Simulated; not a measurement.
This script drives the Python package of the program (0.2.0).

`freq_inmg.py`:
```python
"""Harmonic frequencies of InMg at its relaxed geometry."""

import warnings

import dft
import numpy as np

warnings.simplefilter("ignore", dft.DeckWarning)

mol = (
    dft.Crystal.molecule()
    .atom("Mg", [0.0, 0.0, 0.0])
    .atom("In", [0.0, 0.0, 2.745])
)

job = (
    mol.calculation()
    .basis(gaussian="def2-TZVP")
    .functional("r2scan")
    .spin("collinear", total=1)
    .accuracy("high")
)
symbols = [site.symbol for site in mol.cartesian_sites]
start = np.array([site.position_ang for site in mol.cartesian_sites], dtype=float)
report = job.relax(force_tolerance=0.003).run(threads=1).report
end = np.array(report["positions_ang"])

print("bond        before    after (A)")
for i, j in [(0, 1)]:
    d0, d1 = (np.linalg.norm(xyz[i] - xyz[j]) for xyz in (start, end))
    print(f"{symbols[i]}{i}-{symbols[j]}{j}".ljust(10), f"{d0:8.4f} {d1:8.4f}")

# same settings at the minimum
minimum = dft.Crystal.molecule()
for symbol, xyz in zip(symbols, end):
    minimum = minimum.atom(symbol, xyz.tolist())
vibrating = minimum.calculation()
vibrating = vibrating.basis(gaussian="def2-TZVP")
vibrating = vibrating.functional("r2scan")
vibrating = vibrating.spin("collinear", total=1)
vibrating = vibrating.accuracy("high").phonons(temperatures=(200, 600, 100))
vib = vibrating.run(threads=1).report["vibrations"]
sums = vib["harmonic_sums"]
modes = [m["omega_inv_cm"] for m in sums["modes_at_gamma"] if m["rigid_motion"] == "no"]
print("frequencies (1/cm):", " ".join(f"{w:.0f}" for w in modes))
print("imaginary modes:", sum(w < 0 for w in modes), " zero-point energy:", round(sums["zero_point_energy_ev"], 4), "eV")
```

It is started by `python freq_inmg.py`. How long does it take on 1 thread of Intel(R) Xeon(R) 6975P-C (Granite Rapids), on a shared host, and how much memory does it need?

It took about 2.6 min, with a peak of 0.46 GiB, for 2 runs of the engine.

```console
$ python freq_inmg.py
bond        before    after (A)
Mg0-In1      2.7450   2.9596
frequencies (1/cm): 165
imaginary modes: 0  zero-point energy: 0.0103 eV
```

The settings weren't tested for convergence. The frequencies are harmonic and unscaled, in a modest basis. The species is open-shell (spin multiplicity 2). The spin state was assumed, and another may lie lower.

(Lines on the test bed's own set-up are left out of the output.)
